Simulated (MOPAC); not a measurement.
**C3H9ClSn (trimethyltin chloride): PM6-D3H4**

What is the adiabatic ionisation energy of C3H9ClSn (trimethyltin chloride) at PM6-D3H4? 

The calculation is run with MOPAC 23.2.5.

6 further runs of the same task are left out: 6 set aside as unsound or not needed.

### Step 1. The structure to begin with

The species is C3H9ClSn (14 atoms), meant as a singlet with charge 0. As SMILES, `[CH3][Sn]([CH3])([CH3])[Cl]`. All atoms were displaced at random from a relaxed shape. The run starts from this shape.

Bond lengths: C1–Sn2 2.126 Å, Sn2–C3 2.137 Å, Sn2–C4 2.140 Å, Sn2–Cl5 2.335 Å, C1–H6 1.110 Å, C1–H7 1.071 Å, C1–H8 1.118 Å, C3–H9 1.092 Å, C3–H10 1.097 Å, C3–H11 1.071 Å, C4–H12 1.102 Å, C4–H13 1.095 Å, C4–H14 1.105 Å. Some angles: C1–Sn2–C3 113.4°, C1–Sn2–C4 112.9°, C1–Sn2–Cl5 106.0°, C3–Sn2–C4 113.7°, C3–Sn2–Cl5 104.8°, C4–Sn2–Cl5 105.0°, Sn2–C1–H6 109.8°, Sn2–C1–H7 112.4°, Sn2–C1–H8 108.2°, Sn2–C3–H9 109.2°.

### Step 2. A geometry optimisation at PM6-D3H4

Contents of input.mop:

```
PM6-D3H4 GNORM=0.05 MULLIK BONDS DISP CYCLES=300 AUX(PRECISION=9) THREADS=1
job C3H9ClSn

C     -1.895357     0.808847    -0.065825
Sn     0.104268     0.137647    -0.330649
C      1.475535     0.984033     1.072569
C      0.253231    -1.990391    -0.503781
Cl     0.790252     0.962274    -2.405117
H     -2.535725     0.414100    -0.882393
H     -2.314689     0.486997     0.865365
H     -1.899361     1.925775    -0.116646
H      2.488635     0.659670     0.826320
H      1.216987     0.636244     2.080721
H      1.420255     2.052885     1.041274
H     -0.014099    -2.470170     0.452116
H      1.287966    -2.266087    -0.731303
H     -0.423001    -2.353909    -1.298755
```

Launch:

```bash
$ mopac input.mop
```

input.out:

```text
MOPAC v23.2.5
PM6-D3H4 CALCULATION RESULTS

 *  PM6-D3H4   - CORRECT DISPERSION AND HYDROGEN BOND TERMS USING THE D3H4 METHOD
 *  THREADS=1  - MULTI-THREADING NOT USED
 *  CYCLES=    - DO A MAXIMUM OF 300 STEPS
 *  GNORM      - EXIT WHEN GRADIENT NORM DROPS BELOW 0.050
 *  AUX        - OUTPUT AUXILIARY INFORMATION
 *  DISP       - PRINT DISPERSION AND HYDROGEN BOND ENERGIES
 *  BONDS      - FINAL BOND-ORDER MATRIX TO BE PRINTED
 *  MULLIK     - THE MULLIKEN ANALYSIS TO BE PERFORMED
PM6-D3H4 GNORM=0.05 MULLIK BONDS DISP CYCLES=300 AUX(PRECISION=9) THREADS=1
 job C3H9ClSn

   ATOM   CHEMICAL          X               Y               Z
  NUMBER   SYMBOL      (ANGSTROMS)     (ANGSTROMS)     (ANGSTROMS)

     1       C         -1.89535700  *   0.80884700  *  -0.06582500  *
     2      Sn          0.10426800  *   0.13764700  *  -0.33064900  *
     3       C          1.47553500  *   0.98403300  *   1.07256900  *
     4       C          0.25323100  *  -1.99039100  *  -0.50378100  *
     5      Cl          0.79025200  *   0.96227400  *  -2.40511700  *
     6       H         -2.53572500  *   0.41410000  *  -0.88239300  *
     7       H         -2.31468900  *   0.48699700  *   0.86536500  *
     8       H         -1.89936100  *   1.92577500  *  -0.11664600  *
     9       H          2.48863500  *   0.65967000  *   0.82632000  *
    10       H          1.21698700  *   0.63624400  *   2.08072100  *
    11       H          1.42025500  *   2.05288500  *   1.04127400  *
    12       H         -0.01409900  *  -2.47017000  *   0.45211600  *
    13       H          1.28796600  *  -2.26608700  *  -0.73130300  *
    14       H         -0.42300100  *  -2.35390900  *  -1.29875500  *

          CARTESIAN COORDINATES

    NO.       ATOM           X           Y           Z

     1         C         -1.8954      0.8088     -0.0658
     2        Sn          0.1043      0.1376     -0.3306
     3         C          1.4755      0.9840      1.0726
     4         C          0.2532     -1.9904     -0.5038
     5        Cl          0.7903      0.9623     -2.4051
     6         H         -2.5357      0.4141     -0.8824
     7         H         -2.3147      0.4870      0.8654
     8         H         -1.8994      1.9258     -0.1166
     9         H          2.4886      0.6597      0.8263
    10         H          1.2170      0.6362      2.0807
    11         H          1.4203      2.0529      1.0413
    12         H         -0.0141     -2.4702      0.4521
    13         H          1.2880     -2.2661     -0.7313
    14         H         -0.4230     -2.3539     -1.2988

           Empirical Formula: C3 H9 Sn Cl  =    14 atoms

      MOLECULAR POINT GROUP   :   C1

      RHF CALCULATION, NO. OF DOUBLY OCCUPIED LEVELS = 16

          Geometry optimization using EF

          DIAGONAL MATRIX USED AS START HESSIAN

 CYCLE:     1 TIME:   0.008 TIME LEFT:  2.00D  GRAD.:    46.062 HEAT: -22.86743
 CYCLE:     2 TIME:   0.008 TIME LEFT:  2.00D  GRAD.:    43.063 HEAT: -23.33219
 CYCLE:     3 TIME:   0.008 TIME LEFT:  2.00D  GRAD.:    37.577 HEAT: -23.50821
 CYCLE:     4 TIME:   0.000 TIME LEFT:  2.00D  GRAD.:    31.697 HEAT: -23.76531
 CYCLE:     5 TIME:   0.008 TIME LEFT:  2.00D  GRAD.:    12.045 HEAT: -24.11040
 CYCLE:     6 TIME:   0.008 TIME LEFT:  2.00D  GRAD.:     7.686 HEAT: -24.16359
 CYCLE:     7 TIME:   0.008 TIME LEFT:  2.00D  GRAD.:     4.648 HEAT: -24.18225
 CYCLE:     8 TIME:   0.008 TIME LEFT:  2.00D  GRAD.:     3.351 HEAT: -24.19080
 CYCLE:     9 TIME:   0.008 TIME LEFT:  2.00D  GRAD.:     2.971 HEAT: -24.19615
 CYCLE:    10 TIME:   0.000 TIME LEFT:  2.00D  GRAD.:     2.074 HEAT: -24.20284
 CYCLE:    11 TIME:   0.008 TIME LEFT:  2.00D  GRAD.:     1.437 HEAT: -24.20720
 CYCLE:    12 TIME:   0.000 TIME LEFT:  2.00D  GRAD.:     1.206 HEAT: -24.20959
 CYCLE:    13 TIME:   0.008 TIME LEFT:  2.00D  GRAD.:     1.084 HEAT: -24.21125
 CYCLE:    14 TIME:   0.008 TIME LEFT:  2.00D  GRAD.:     1.015 HEAT: -24.21288
 CYCLE:    15 TIME:   0.000 TIME LEFT:  2.00D  GRAD.:     0.964 HEAT: -24.21438
 CYCLE:    16 TIME:   0.008 TIME LEFT:  2.00D  GRAD.:     0.720 HEAT: -24.21566
 CYCLE:    17 TIME:   0.000 TIME LEFT:  2.00D  GRAD.:     0.672 HEAT: -24.21683
 CYCLE:    18 TIME:   0.008 TIME LEFT:  2.00D  GRAD.:     0.681 HEAT: -24.21799
 CYCLE:    19 TIME:   0.008 TIME LEFT:  2.00D  GRAD.:     0.755 HEAT: -24.21896
 CYCLE:    20 TIME:   0.000 TIME LEFT:  2.00D  GRAD.:     0.584 HEAT: -24.21992
 CYCLE:    21 TIME:   0.008 TIME LEFT:  2.00D  GRAD.:     0.370 HEAT: -24.22051
 CYCLE:    22 TIME:   0.000 TIME LEFT:  2.00D  GRAD.:     0.270 HEAT: -24.22075
 CYCLE:    23 TIME:   0.008 TIME LEFT:  2.00D  GRAD.:     0.226 HEAT: -24.22087
 CYCLE:    24 TIME:   0.000 TIME LEFT:  2.00D  GRAD.:     0.161 HEAT: -24.22097
 CYCLE:    25 TIME:   0.008 TIME LEFT:  2.00D  GRAD.:     0.121 HEAT: -24.22100
 CYCLE:    26 TIME:   0.008 TIME LEFT:  2.00D  GRAD.:     0.105 HEAT: -24.22102
 CYCLE:    27 TIME:   0.000 TIME LEFT:  2.00D  GRAD.:     0.107 HEAT: -24.22104
 CYCLE:    28 TIME:   0.008 TIME LEFT:  2.00D  GRAD.:     0.110 HEAT: -24.22107
 CYCLE:    29 TIME:   0.000 TIME LEFT:  2.00D  GRAD.:     0.107 HEAT: -24.22110
 CYCLE:    30 TIME:   0.008 TIME LEFT:  2.00D  GRAD.:     0.113 HEAT: -24.22114
 CYCLE:    31 TIME:   0.008 TIME LEFT:  2.00D  GRAD.:     0.115 HEAT: -24.22117
 CYCLE:    32 TIME:   0.000 TIME LEFT:  2.00D  GRAD.:     0.112 HEAT: -24.22121
 CYCLE:    33 TIME:   0.008 TIME LEFT:  2.00D  GRAD.:     0.102 HEAT: -24.22124
 CYCLE:    34 TIME:   0.000 TIME LEFT:  2.00D  GRAD.:     0.091 HEAT: -24.22126
 CYCLE:    35 TIME:   0.008 TIME LEFT:  2.00D  GRAD.:     0.079 HEAT: -24.22126
 CYCLE:    36 TIME:   0.000 TIME LEFT:  2.00D  GRAD.:     0.069 HEAT: -24.22127
 CYCLE:    37 TIME:   0.008 TIME LEFT:  2.00D  GRAD.:     0.052 HEAT: -24.22128
 CYCLE:    38 TIME:   0.008 TIME LEFT:  2.00D  GRAD.:     0.047 HEAT: -24.22129

     GRADIENT =  0.04681 IS LESS THAN CUTOFF =  0.05000

 -------------------------------------------------------------------------------
 PM6-D3H4 GNORM=0.05 MULLIK BONDS DISP CYCLES=300 AUX(PRECISION=9) THREADS=1
 job C3H9ClSn

     GEOMETRY OPTIMISED USING EIGENVECTOR FOLLOWING (EF).
     SCF FIELD WAS ACHIEVED

                              PM6-D3H4 CALCULATION

          FINAL HEAT OF FORMATION =        -24.22129 KCAL/MOL =    -101.34187 KJ/MOL

          TOTAL ENERGY            =     -18901.75780 KCAL/MOL = ELECTRONIC ENERGY + CORE-CORE REPULSION
          ENERGY OF ATOMS         =      18864.21647 KCAL/MOL
                              SUM =        -37.54132 KCAL/MOL
          DISPERSION ENERGY       =         -1.51713 KCAL/MOL
          H - H CORRECTION ENERGY =         14.83716 KCAL/MOL
                              SUM =        -24.22129 KCAL/MOL = FINAL HEAT OF FORMATION

          TOTAL ENERGY            =       -819.65780 EV
          ELECTRONIC ENERGY       =      -2934.49502 EV
          CORE-CORE REPULSION     =       2114.83722 EV
          COSMO AREA              =        158.06 SQUARE ANGSTROMS
          COSMO VOLUME            =        156.33 CUBIC ANGSTROMS

          GRADIENT NORM           =          0.04681          =       0.01251 PER ATOM
          IONIZATION POTENTIAL    =         10.456745 EV
          HOMO LUMO ENERGIES (EV) =        -10.457  0.075
          NO. OF FILLED LEVELS    =         16
          MOLECULAR WEIGHT        =        199.2471         POINT GROUP:  C3v

          MOLECULAR DIMENSIONS (Angstroms)

            Atom       Atom       Distance
            H    14    H    11     5.30422
            H     8    H    13     4.59287
            H    10   Cl     5     4.05846

          SCF CALCULATIONS        =         43

          WALL-CLOCK TIME         =      0.211 SECONDS
          COMPUTATION TIME        =      0.210 SECONDS

   ATOM   CHEMICAL          X               Y               Z
  NUMBER   SYMBOL      (ANGSTROMS)     (ANGSTROMS)     (ANGSTROMS)

     1       C         -1.90003127  *   0.81730191  *  -0.07099188  *
     2      Sn          0.10515740  *   0.13254372  *  -0.32770038  *
     3       C          1.46760995  *   0.96822067  *   1.08687443  *
     4       C          0.25568449  *  -1.99058122  *  -0.48669667  *
     5      Cl          0.79336061  *   0.97427286  *  -2.43840601  *
     6       H         -2.52035599  *   0.42044674  *  -0.89211856  *
     7       H         -2.28112909  *   0.46274831  *   0.89899204  *
     8       H         -1.90734776  *   1.91982230  *  -0.10340092  *
     9       H          2.49060893  *   0.64569173  *   0.82991291  *
    10       H          1.20035299  *   0.61792998  *   2.09566077  *
    11       H          1.40417744  *   2.06821515  *   1.03612631  *
    12       H         -0.02128078  *  -2.44535193  *   0.47679194  *
    13       H          1.29393827  *  -2.25560256  *  -0.74855490  *
    14       H         -0.42506002  *  -2.33812395  *  -1.28179907  *

                             CARTESIAN COORDINATES

   1    C       -1.900031266     0.817301908    -0.070991882
   2   Sn        0.105157397     0.132543724    -0.327700383
   3    C        1.467609951     0.968220671     1.086874427
   4    C        0.255684488    -1.990581224    -0.486696671
   5   Cl        0.793360610     0.974272864    -2.438406013
   6    H       -2.520355991     0.420446742    -0.892118562
   7    H       -2.281129094     0.462748312     0.898992045
   8    H       -1.907347763     1.919822303    -0.103400922
   9    H        2.490608933     0.645691727     0.829912906
  10    H        1.200352988     0.617929980     2.095660765
  11    H        1.404177441     2.068215147     1.036126307
  12    H       -0.021280778    -2.445351929     0.476791936
  13    H        1.293938274    -2.255602561    -0.748554901
  14    H       -0.425060018    -2.338123948    -1.281799065

           Empirical Formula: C3 H9 Sn Cl  =    14 atoms

      MOLECULAR POINT GROUP   :   C3v

                  EIGENVALUES
 -26.36175 -24.40805 -23.81239 -23.81159 -15.51088 -14.38668 -14.09855 -14.09638
 -13.85452 -13.85204 -13.70689 -11.71439 -11.36973 -11.36948 -10.45751 -10.45675
   0.07469   1.80624   3.01794   3.01892   5.69466   5.69543   5.70457   5.73452
   5.73543   5.73655   6.74950   6.81233   6.81248  93.43683  93.66170  93.66210
  94.41843  94.41845

              NET ATOMIC CHARGES AND DIPOLE CONTRIBUTIONS

  ATOM NO.   TYPE          CHARGE      No. of ELECS.   s-Pop       p-Pop       d-Pop
    1          C          -0.819479        4.8195     1.11888     3.70060
    2         Sn           1.335814        2.6642     1.12446     1.53972
    3          C          -0.819500        4.8195     1.11886     3.70064
    4          C          -0.819511        4.8195     1.11888     3.70063
    5         Cl          -0.515408        7.5154     1.99691     5.51670     0.00180
    6          H           0.184517        0.8155     0.81548
    7          H           0.176899        0.8231     0.82310
    8          H           0.184615        0.8154     0.81538
    9          H           0.184566        0.8154     0.81543
   10          H           0.176861        0.8231     0.82314
   11          H           0.184597        0.8154     0.81540
   12          H           0.176903        0.8231     0.82310
   13          H           0.184783        0.8152     0.81522
   14          H           0.184343        0.8157     0.81566
 DIPOLE           X         Y         Z       TOTAL
 POINT-CHG.    -1.231    -1.505     3.773     4.244
 HYBRID         0.063     0.077    -0.194     0.218
 SUM           -1.168    -1.428     3.579     4.026

          ATOMIC ORBITAL ELECTRON POPULATIONS

     Atom    s        px        py        pz      x^2-y^2     xz        z^2       yz        xy
    1  C   1.11888   1.27758   1.22007   1.20295
    2 Sn   1.12446   0.54851   0.54264   0.44857
    3  C   1.11886   1.24386   1.22395   1.23282
    4  C   1.11888   1.21309   1.28472   1.20282
    5 Cl   1.99691   1.95018   1.93156   1.63496   0.00012   0.00044   0.00067   0.00048   0.00008
    6  H   0.81548
    7  H   0.82310
    8  H   0.81538
    9  H   0.81543
   10  H   0.82314
   11  H   0.81540
   12  H   0.82310
   13  H   0.81522
   14  H   0.81566

          BONDING CONTRIBUTION OF EACH M.O.

  0.0771  1.9547  2.0657  2.0657  1.5685  1.9097  1.8979  1.8975  1.8980  1.8977
  1.8840  1.4227  1.0361  1.0366  0.7703  0.7709 -2.3648 -1.3835 -1.5353 -1.5354
 -1.9424 -1.9424 -1.9444 -1.9419 -1.9435 -1.9435 -1.8917 -1.8898 -1.8898 -0.0027
 -0.0010 -0.0010 -0.0001 -0.0001

            (VALENCIES)   BOND ORDERS

     1  C     (3.811)     7  H 0.958     6  H 0.957     8  H 0.957     2 Sn 0.844     4  C 0.033     3  C 0.033
                          5 Cl 0.024

     2 Sn     (3.256)     1  C 0.844     3  C 0.844     4  C 0.844     5 Cl 0.680

     3  C     (3.811)    10  H 0.958     9  H 0.957    11  H 0.957     2 Sn 0.844     4  C 0.033     1  C 0.033
                          5 Cl 0.024

     4  C     (3.811)    12  H 0.958    14  H 0.957    13  H 0.957     2 Sn 0.844     1  C 0.033     3  C 0.033
                          5 Cl 0.024

     5 Cl     (0.761)     2 Sn 0.680     1  C 0.024     3  C 0.024     4  C 0.024

     6  H     (0.966)     1  C 0.957

     7  H     (0.969)     1  C 0.958

     8  H     (0.966)     1  C 0.957

     9  H     (0.966)     3  C 0.957

    10  H     (0.969)     3  C 0.958

    11  H     (0.966)     3  C 0.957

    12  H     (0.969)     4  C 0.958

    13  H     (0.966)     4  C 0.957

    14  H     (0.966)     4  C 0.957

           MULLIKEN POPULATION ANALYSIS

        MULLIKEN POPULATIONS AND CHARGES

      NO.  ATOM   POPULATION      CHARGE
        1    C     5.000472     -1.000472
        2   Sn     2.528821      1.471179
        3    C     5.000486     -1.000486
        4    C     5.000504     -1.000504
        5   Cl     7.514621     -0.514621
        6    H     0.769651      0.230349
        7    H     0.779172      0.220828
        8    H     0.769540      0.230460
        9    H     0.769593      0.230407
       10    H     0.779217      0.220783
       11    H     0.769558      0.230442
       12    H     0.779168      0.220832
       13    H     0.769363      0.230637
       14    H     0.769833      0.230167

 *                    *
 * JOB ENDED NORMALLY *
 *                    *

 TOTAL JOB TIME:             0.21 SECONDS

 == MOPAC DONE ==
```

Wall time 0.24 s (1 thread of Arm Neoverse N1, shared host).

Step by step:

| step | energy from the first frame kept (eV) | largest force (eV/Å) |
| --- | --- | --- |
| 0 | 0.0000 | 0.9623 |
| 2 | -0.0278 | 1.0418 |
| 4 | -0.0539 | 0.2406 |
| 6 | -0.0570 | 0.0902 |
| 8 | -0.0576 | 0.0495 |
| 10 | -0.0581 | 0.0358 |
| 12 | -0.0583 | 0.0272 |
| 14 | -0.0584 | 0.0195 |
| 16 | -0.0585 | 0.0156 |
| 18 | -0.0586 | 0.0148 |
| 20 | -0.0587 | 0.0075 |
| 22 | -0.0587 | 0.0048 |
| 24 | -0.0587 | 0.0026 |
| 26 | -0.0587 | 0.0021 |
| 28 | -0.0587 | 0.0022 |
| 30 | -0.0587 | 0.0024 |
| 32 | -0.0587 | 0.0019 |
| 34 | -0.0587 | 0.0020 |
| 36 | -0.0587 | 0.0011 |
| 37 | -0.0587 | 0.0008 |

After the run. Bond lengths: C1–Sn2 2.134 Å, Sn2–C3 2.134 Å, Sn2–C4 2.134 Å, Sn2–Cl5 2.374 Å, C1–H6 1.103 Å, C1–H7 1.101 Å, C1–H8 1.103 Å, C3–H9 1.103 Å, C3–H10 1.101 Å, C3–H11 1.103 Å, C4–H12 1.101 Å, C4–H13 1.103 Å, C4–H14 1.103 Å. Some angles: C1–Sn2–C3 113.2°, C1–Sn2–C4 113.2°, C1–Sn2–Cl5 105.4°, C3–Sn2–C4 113.2°, C3–Sn2–Cl5 105.4°, C4–Sn2–Cl5 105.4°, Sn2–C1–H6 108.9°, Sn2–C1–H7 109.1°, Sn2–C1–H8 108.9°, Sn2–C3–H9 108.9°.

[end of part 1 of 2]
